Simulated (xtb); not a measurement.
# C2H6OSSi (SMILES CO[Si]SC) at GFN2-xTB

Aim: an optimisation with harmonic vibrations of C2H6OSSi. 

The results are computed with xtb 6.7.1.

2 further runs of the same task are left out: 2 set aside as unsound or not needed.

## 1. The molecule

C2H6OSSi has 11 atoms, charge 0, and is taken as a singlet. SMILES: `CO[Si]SC`. The shape comes from a force field and isn't a relaxed structure. This is one conformer, not always the lowest. The run starts from this shape.

Bond lengths: C1–O2 1.356 Å, O2–Si3 1.663 Å, Si3–S4 2.128 Å, S4–C5 1.751 Å, C1–H6 1.134 Å, C1–H7 1.081 Å, C1–H8 1.146 Å, C5–H9 1.129 Å, C5–H10 1.085 Å, C5–H11 1.113 Å. Some angles: C1–O2–Si3 117.4°, O2–Si3–S4 107.1°, Si3–S4–C5 106.6°, O2–C1–H6 113.6°, O2–C1–H7 114.9°, O2–C1–H8 108.6°, S4–C5–H9 112.5°, S4–C5–H10 111.3°, S4–C5–H11 112.5°, H6–C1–H7 109.1°.

## 2. An optimisation with harmonic vibrations at GFN2-xTB

input.xyz reads:

```xyz
11

C     -0.95170000     1.46530000    -0.94480000
O      0.27990000     0.90760000    -1.05020000
Si     0.36840000    -0.64590000    -1.63580000
S     -0.00100000    -1.95470000     0.00040000
C      0.92430000    -1.33740000     1.35210000
H     -1.48610000     1.57910000    -1.93900000
H     -1.61290000     0.97780000    -0.24150000
H     -0.83230000     2.55010000    -0.59570000
H      0.76980000    -1.94220000     2.29250000
H      1.98820000    -1.34970000     1.13980000
H      0.61880000    -0.30690000     1.64290000
```

Launch:

```bash
$ xtb input.xyz --ohess --gfn 2 --json > xtb.out
```

The program printed:

```text
* xtb version 6.7.1
   ID    Z sym.   atoms
    1    6 C      1, 5
    2    8 O      2
    3   14 Si     3
    4   16 S      4
    5    1 H      6-11

           -------------------------------------------------
          |                Calculation Setup                |
           -------------------------------------------------

          program call               : xtb input.xyz --ohess --gfn 2 --json
          coordinate file            : input.xyz
          omp threads                :                     1

           -------------------------------------------------
          |                 G F N 2 - x T B                 |
           -------------------------------------------------

      * Hamiltonian:
        H0-scaling (s, p, d)           1.850000    2.230000    2.230000
        zeta-weighting                 0.500000
      * Dispersion:
        s8                             2.700000
        a1                             0.520000
        a2                             5.000000
        s9                             5.000000
      * Repulsion:
        kExp                           1.500000    1.000000
        rExp                           1.000000
      * Coulomb:
        alpha                          2.000000
        third order                    shell-resolved
        anisotropic                    true
        a3                             3.000000
        a5                             4.000000
        cn-shift                       1.200000
        cn-exp                         4.000000
        max-rad                        5.000000

          ...................................................
          :                      SETUP                      :
          :.................................................:
          :  # basis functions                  38          :
          :  # atomic orbitals                  36          :
          :  # shells                           18          :
          :  # electrons                        30          :
          :  max. iterations                   250          :
          :  Hamiltonian                  GFN2-xTB          :
          :  restarted?                      false          :
          :  GBSA solvation                  false          :
          :  PC potential                    false          :
          :  electronic temp.          300.0000000     K    :
          :  accuracy                    1.0000000          :
          :  -> integral cutoff          0.2500000E+02      :
          :  -> integral neglect         0.1000000E-07      :
          :  -> SCF convergence          0.1000000E-05 Eh   :
          :  -> wf. convergence          0.1000000E-03 e    :
          :  Broyden damping             0.4000000          :
          :  net charge                          0          :
          :  unpaired electrons                  0          :
          ...................................................

 iter      E             dE          RMSdq      gap      omega  full diag
   1    -16.4560586 -0.164561E+02  0.764E+00    2.40       0.0  T
   2    -16.4960940 -0.400353E-01  0.501E+00    2.15       1.0  T
   3    -16.4981272 -0.203324E-02  0.261E+00    1.94       1.0  T
[... 9 lines of this table left out ...]
  13    -16.5005864 -0.462457E-09  0.120E-04    2.17     251.7  T

   *** convergence criteria satisfied after 13 iterations ***

         #    Occupation            Energy/Eh            Energy/eV
      -------------------------------------------------------------
         1        2.0000           -0.7534560             -20.5026
       ...           ...                  ...                  ...
         9        2.0000           -0.5004757             -13.6186
        10        2.0000           -0.4880495             -13.2805
        11        2.0000           -0.4641952             -12.6314
[... 8 lines of this table left out ...]
        20                         -0.0522958              -1.4230
       ...                                ...                  ...
        36                          0.7156578              19.4740
      -------------------------------------------------------------
                  HL-Gap            0.0796410 Eh            2.1671 eV
             Fermi-level           -0.3076685 Eh           -8.3721 eV

 SCC (total)                   0 d,  0 h,  0 min,  0.008 sec
 SCC setup                      ...        0 min,  0.000 sec (  1.016%)
 Dispersion                     ...        0 min,  0.000 sec (  0.534%)
 classical contributions        ...        0 min,  0.000 sec (  0.112%)
 integral evaluation            ...        0 min,  0.001 sec ( 11.498%)
 iterations                     ...        0 min,  0.005 sec ( 64.235%)
 molecular gradient             ...        0 min,  0.002 sec ( 21.334%)
 printout                       ...        0 min,  0.000 sec (  1.090%)

[... 36 lines left out ...]
          :   energy convergence         0.5000000E-05 Eh   :
[... 27 lines left out ...]
 * total energy  :   -16.3731455 Eh     change       -0.1822542E-10 Eh
[... 33 lines left out ...]
 * total energy  :   -16.3848063 Eh     change       -0.2771715E-02 Eh
[... 33 lines left out ...]
 * total energy  :   -16.3867697 Eh     change       -0.1012818E-02 Eh
[... 33 lines left out ...]
 * total energy  :   -16.3893643 Eh     change       -0.1332310E-02 Eh
[... 33 lines left out ...]
 * total energy  :   -16.3925108 Eh     change       -0.1492204E-02 Eh
[... 33 lines left out ...]
 * total energy  :   -16.3936938 Eh     change       -0.4403000E-03 Eh
[... 33 lines left out ...]
 * total energy  :   -16.3939085 Eh     change       -0.4633979E-05 Eh
[... 33 lines left out ...]
 * total energy  :   -16.3941742 Eh     change       -0.2702409E-04 Eh
[... 35 lines left out ...]
 * total energy  :   -16.3942467 Eh     change       -0.4048676E-04 Eh
[... 37 lines left out ...]
 * total energy  :   -16.3943136 Eh     change       -0.3222916E-04 Eh
[... 46 lines left out ...]
 * total energy  :   -16.3943401 Eh     change       -0.1065443E-04 Eh
[... 35 lines left out ...]
 * total energy  :   -16.3943633 Eh     change       -0.1043902E-04 Eh
[... 34 lines left out ...]
 * total energy  :   -16.3943787 Eh     change       -0.6979268E-05 Eh
[... 37 lines left out ...]
 * total energy  :   -16.3943981 Eh     change       -0.1126842E-04 Eh
[... 35 lines left out ...]
 * total energy  :   -16.3944358 Eh     change       -0.2132033E-04 Eh
[... 33 lines left out ...]
 * total energy  :   -16.3944952 Eh     change       -0.2709977E-04 Eh
[... 33 lines left out ...]
 * total energy  :   -16.3945576 Eh     change       -0.3569530E-04 Eh
[... 33 lines left out ...]
 * total energy  :   -16.3947537 Eh     change       -0.9139985E-04 Eh
[... 33 lines left out ...]
 * total energy  :   -16.3950342 Eh     change       -0.1614750E-03 Eh
[... 33 lines left out ...]
 * total energy  :   -16.3956456 Eh     change       -0.3957720E-03 Eh
[... 33 lines left out ...]
 * total energy  :   -16.3969382 Eh     change       -0.6920487E-03 Eh
[... 44 lines left out ...]
 * total energy  :   -16.3977575 Eh     change       -0.4611404E-03 Eh
[... 33 lines left out ...]
 * total energy  :   -16.3995552 Eh     change       -0.7303005E-03 Eh
[... 33 lines left out ...]
 * total energy  :   -16.4002733 Eh     change       -0.2934965E-03 Eh
[... 33 lines left out ...]
 * total energy  :   -16.4006920 Eh     change       -0.2063233E-03 Eh
[... 33 lines left out ...]
 * total energy  :   -16.4009305 Eh     change       -0.6251468E-04 Eh
[... 33 lines left out ...]
 * total energy  :   -16.4009725 Eh     change       -0.1786684E-04 Eh
[... 37 lines left out ...]
 * total energy  :   -16.4009826 Eh     change       -0.4840186E-05 Eh
[... 7 lines left out ...]
 total energy gain   :        -0.0278371 Eh      -17.4680 kcal/mol
[... 49 lines left out ...]
          |                Final Singlepoint                |
[... 19 lines left out ...]
          :  -> wf. convergence          0.1000000E-03 e    :
[... 39 lines left out ...]
         :: total energy             -16.400982564722 Eh    ::
[... 88 lines left out ...]
molecular dipole:
[... 30 lines left out ...]
 * 3 distinct bonds (by element types)

   Z      Z             #   av. dist./Å        max./Å        min./Å
   1 H    6 C           6     1.0890347     1.0921223     1.0856634
   6 C    8 O           1     1.4003403     1.4003403     1.4003403
   8 O   14 Si          1     1.6066343     1.6066343     1.6066343

           -------------------------------------------------
          |               Frequency Printout                |
           -------------------------------------------------
 projected vibrational frequencies (cm⁻¹)
eigval :       -0.00    -0.00    -0.00     0.00     0.00     0.00
eigval :       23.21    61.12    73.23   121.15   166.07   194.69
eigval :      322.12   458.45   728.16   751.90   951.70   959.31
eigval :     1115.20  1120.60  1143.54  1326.18  1405.70  1451.46
eigval :     1464.98  1469.90  1474.11  2969.78  2976.98  2981.60
eigval :     3017.28  3021.78  3049.14
 reduced masses (amu)
    1:      6.31    2:      5.11    3:      7.91    4:      6.99    5:      5.40    6:      8.28
    7:      1.05    8:      3.34    9:      1.08   10:      3.71   11:      5.28   12:      3.97
   13:      6.58   14:     17.26   15:      6.89   16:      7.35   17:      1.17   18:      1.20
   19:      1.27   20:      2.97   21:      2.01   22:      1.15   23:      1.13   24:      1.06
   25:      1.06   26:      1.06   27:      1.05   28:      1.09   29:      1.09   30:      1.03
   31:      1.05   32:      1.09   33:      1.08
 IR intensities (km·mol⁻¹)
    1:      0.15    2:      0.20    3:      0.00    4:      0.06    5:      0.23    6:      0.03
    7:      0.12    8:      3.98    9:      0.89   10:      3.45   11:     10.26   12:      1.01
   13:      5.30   14:    120.70   15:      0.61   16:    104.69   17:      0.06   18:      0.96
   19:      4.53   20:    103.78   21:     61.09   22:      3.35   23:      5.17   24:      5.43
   25:      4.88   26:      1.56   27:      4.03   28:     22.51   29:     31.73   30:     20.46
   31:      9.90   32:     12.40   33:      3.20
 Raman intensities (Ä⁴*amu⁻¹)
    1:      0.00    2:      0.00    3:      0.00    4:      0.00    5:      0.00    6:      0.00
    7:      0.00    8:      0.00    9:      0.00   10:      0.00   11:      0.00   12:      0.00
   13:      0.00   14:      0.00   15:      0.00   16:      0.00   17:      0.00   18:      0.00
   19:      0.00   20:      0.00   21:      0.00   22:      0.00   23:      0.00   24:      0.00
   25:      0.00   26:      0.00   27:      0.00   28:      0.00   29:      0.00   30:      0.00
   31:      0.00   32:      0.00   33:      0.00
 output can be read by thermo (or use thermo option).
 writing <g98.out> molden fake output.
 recommended (thermochemical) frequency scaling factor: 1.0
           -------------------------------------------------
Refinement of some symmetry elements was terminated before convergence was reached.
Some symmetry elements may remain unidentified.
Molecule has no symmetry elements
It seems to be the C1 point group
          |             Thermodynamic Functions             |
           -------------------------------------------------

c1  symmetry found (for desy threshold:  0.10E+00) used in thermo

          ...................................................
          :                      SETUP                      :
          :.................................................:
          :  # frequencies                          27      :
          :  # imaginary freq.                       0      :
          :  linear?                             false      :
          :  only rotor calc.                    false      :
          :  symmetry                               c1      :
          :  rotational number                       1      :
          :  scaling factor                  1.0000000      :
          :  rotor cutoff                   50.0000000 cm⁻¹ :
          :  imag. cutoff                  -20.0000000 cm⁻¹ :
          :.................................................:

    mode    ω/cm⁻¹     T·S(HO)/kcal·mol⁻¹    T·S(FR)/kcal·mol⁻¹   T·S(vib)
   ------------------------------------------------------------------------
       1     23.21    -1.88976 (  4.44%)    -1.28292 ( 95.56%)    -1.30986
       2     61.12    -1.31802 ( 69.07%)    -0.99670 ( 30.93%)    -1.21863
       3     73.23    -1.21186 ( 82.15%)    -0.94322 ( 17.85%)    -1.16390
       4    121.15    -0.91886 ( 97.18%)    -0.79419 (  2.82%)    -0.91535
       5    166.07    -0.73927 ( 99.18%)    -0.70082 (  0.82%)    -0.73896
       6    194.69    -0.65078 ( 99.57%)    -0.65374 (  0.43%)    -0.65080
   ------------------------------------------------------------------------

   temp. (K)  partition function   enthalpy   heat capacity  entropy
                                   cal/mol     cal/K/mol   cal/K/mol   J/K/mol
 298.15  VIB  0.131E+04             3395.665     16.820     23.199
         ROT  0.197E+06              888.727      2.981     27.208
         INT  0.258E+09             4284.392     19.801     50.407
         TR   0.335E+26             1481.212      4.968     39.898
         TOT                        5765.6048    24.7686    90.3053   377.8373

       T/K    H(0)-H(T)+PV         H(T)/Eh          T*S/Eh         G(T)/Eh
   ------------------------------------------------------------------------
    298.15    0.918808E-02    0.884669E-01    0.429070E-01    0.455599E-01
   ------------------------------------------------------------------------

         :::::::::::::::::::::::::::::::::::::::::::::::::::::
         ::                  THERMODYNAMIC                  ::
         :::::::::::::::::::::::::::::::::::::::::::::::::::::
         :: total free energy         -16.355422654760 Eh   ::
         ::.................................................::
         :: total energy              -16.400982564730 Eh   ::
         :: zero point energy           0.079278787146 Eh   ::
         :: G(RRHO) w/o ZPVE           -0.033718877176 Eh   ::
         :: G(RRHO) contrib.            0.045559909970 Eh   ::
         :::::::::::::::::::::::::::::::::::::::::::::::::::::

optimized geometry written to: xtbopt.xyz

           -------------------------------------------------
          | TOTAL ENERGY              -16.400982564730 Eh   |
          | TOTAL ENTHALPY            -16.312515701436 Eh   |
          | TOTAL FREE ENERGY         -16.355422654760 Eh   |
          | GRADIENT NORM               0.000568421546 Eh/α |
          | HOMO-LUMO GAP               2.793113788172 eV   |
           -------------------------------------------------

------------------------------------------------------------------------
------------------------------------------------------------------------
 total:
 * wall-time:     0 d,  0 h,  0 min,  0.661 sec
 *  cpu-time:     0 d,  0 h,  0 min,  0.649 sec
 * ratio c/w:     0.981 speedup
 SCF:
 * wall-time:     0 d,  0 h,  0 min,  0.008 sec
 *  cpu-time:     0 d,  0 h,  0 min,  0.008 sec
 * ratio c/w:     0.968 speedup
 ANC optimizer:
 * wall-time:     0 d,  0 h,  0 min,  0.321 sec
 *  cpu-time:     0 d,  0 h,  0 min,  0.311 sec
 * ratio c/w:     0.970 speedup
 analytical hessian:
 * wall-time:     0 d,  0 h,  0 min,  0.323 sec
 *  cpu-time:     0 d,  0 h,  0 min,  0.320 sec
 * ratio c/w:     0.992 speedup
```

Standard error:

```text
normal termination of xtb
```

It also wrote xtbopt.xyz:

```text
11
 energy: -16.400982564722 gnorm: 0.000568556286 xtb: 6.7.1 (unknown-commit)
C           -1.29372045290928        1.57575446273578       -1.37255481357366
O           -0.00225688759629        1.08435916849885       -1.59972260824802
Si           1.00740660693611        0.07298730479399       -0.86557020959712
S           -0.12206386339814       -0.61575941014185        0.88069471319375
C            1.16089646976771       -1.67159013663801        1.62180020655192
H           -1.90158067691535        1.37966106656855       -2.25778473504630
H           -1.74891097018455        1.09776271523922       -0.50325681108584
H           -1.23507337395922        2.65348863278548       -1.20588021952092
H            0.65190693350206       -2.41204854815323        2.23115709285235
H            1.74113041623476       -2.15861369788028        0.84323455782944
H            1.80766557285092       -1.06290186411467        2.24858269766462
```

It took 0.68 s on 1 thread of Arm Neoverse V1, shared host.

## 3. Results

At GFN2-xTB:

| quantity | value |
| --- | --- |
| total energy at the end | -16.40098 Eh |
| dipole moment | 0.96 D |
| HOMO energy | -9.49 eV |
| LUMO energy | -6.70 eV |
| HOMO–LUMO gap | 2.79 eV |
| dispersion energy | -18.68 kJ/mol |
| mean polarisability (D4 model) | 83.4 bohr³ |
| lowest harmonic wavenumber | 23 cm⁻¹ |
| highest harmonic wavenumber | 3049 cm⁻¹ |
| zero-point energy | 208.1 kJ/mol |

What this shows: At the final geometry: Bond lengths: C1–O2 1.400 Å, O2–Si3 1.607 Å, Si3–S4 2.191 Å, S4–C5 1.819 Å, C1–H6 1.092 Å, C1–H7 1.091 Å, C1–H8 1.092 Å, C5–H9 1.086 Å, C5–H10 1.086 Å, C5–H11 1.087 Å. Some angles: C1–O2–Si3 136.6°, O2–Si3–S4 103.8°, Si3–S4–C5 98.3°, O2–C1–H6 108.6°, O2–C1–H7 111.1°, O2–C1–H8 108.8°, S4–C5–H9 107.1°, S4–C5–H10 110.2°, S4–C5–H11 109.2°, H6–C1–H7 109.6°. All 27 modes are real, though the softest (23 cm⁻¹) is within numerical noise.
